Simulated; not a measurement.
CH5BFNS, SMILES CSB(N)F: vertical energies of changing the electron count, run with an electronic-structure code, Python API.

`ch5bfns.py`
```python
'''Vertical ionisation energy of CH5BFNS.'''

import dft

config = {
    'basis_set': 'def2-TZVP',
    'xc': 'pbe0',
    'vdw': 'd3bj',
}


def energy(molecule, charge=0, unpaired=0):
    calc = (
        molecule.calculation()
        .basis(gaussian=config['basis_set'])
        .functional(config['xc'], dispersion=config['vdw'])
    )
    if charge:
        calc = calc.charge(charge)
    if unpaired:
        calc = calc.spin('collinear', total=unpaired)
    return calc.run(threads=1).report['free_energy_ev']


def main() -> None:
    geometry_ang = [
        ('C', [-0.7047, -0.0562, 1.4677]),
        ('S', [0.4848, 1.1147, 0.7507]),
        ('B', [0.1485, 0.572, -1.0434]),
        ('N', [1.07, -0.5512, -1.639]),
        ('F', [-0.8162, 1.2362, -1.8433]),
        ('H', [-0.4841, -1.0499, 1.2348]),
        ('H', [-0.7548, 0.1286, 2.5602]),
        ('H', [-1.7198, 0.2329, 1.0358]),
        ('H', [0.855, -1.3856, -0.9906]),
        ('H', [2.0043, -0.2925, -1.5301]),
    ]
    molecule = dft.Crystal.molecule()
    for symbol, xyz in geometry_ang:
        molecule = molecule.atom(symbol, xyz)

    # delta-SCF style differences, no relaxation
    parent = energy(molecule, 0, 0)
    cation = energy(molecule, 1, 1)
    print(f'E(N)   = {parent:.5f} eV')
    print(f'E(N-1) = {cation:.5f} eV  (1 unpaired)')
    print(f'vertical ionisation energy {cation - parent:.3f} eV')


if __name__ == '__main__':
    main()
```

What does it cost to change the electron count at this fixed geometry?

At this unrelaxed geometry removing an electron costs 8.80 eV.

The output:

```console
$ python ch5bfns.py
E(N)   = -16831.38481 eV
E(N-1) = -16822.58418 eV  (1 unpaired)
vertical ionisation energy 8.801 eV
```

What to keep in mind:
- Total energies depend on the basis set; only differences at equal settings carry meaning.
- The geometry is a force-field or estimated start, not a minimum of this method, and the basis set is short of its limit. All parts are taken at fixed geometry, without zero-point energy. At an unrelaxed start these energies can be a whole eV from those at the minimum, and a small affinity can change sign.
- Hardware and time: 20 s on 1 thread of Arm Neoverse V2, with other jobs on the host, peak memory 0.53 GiB.
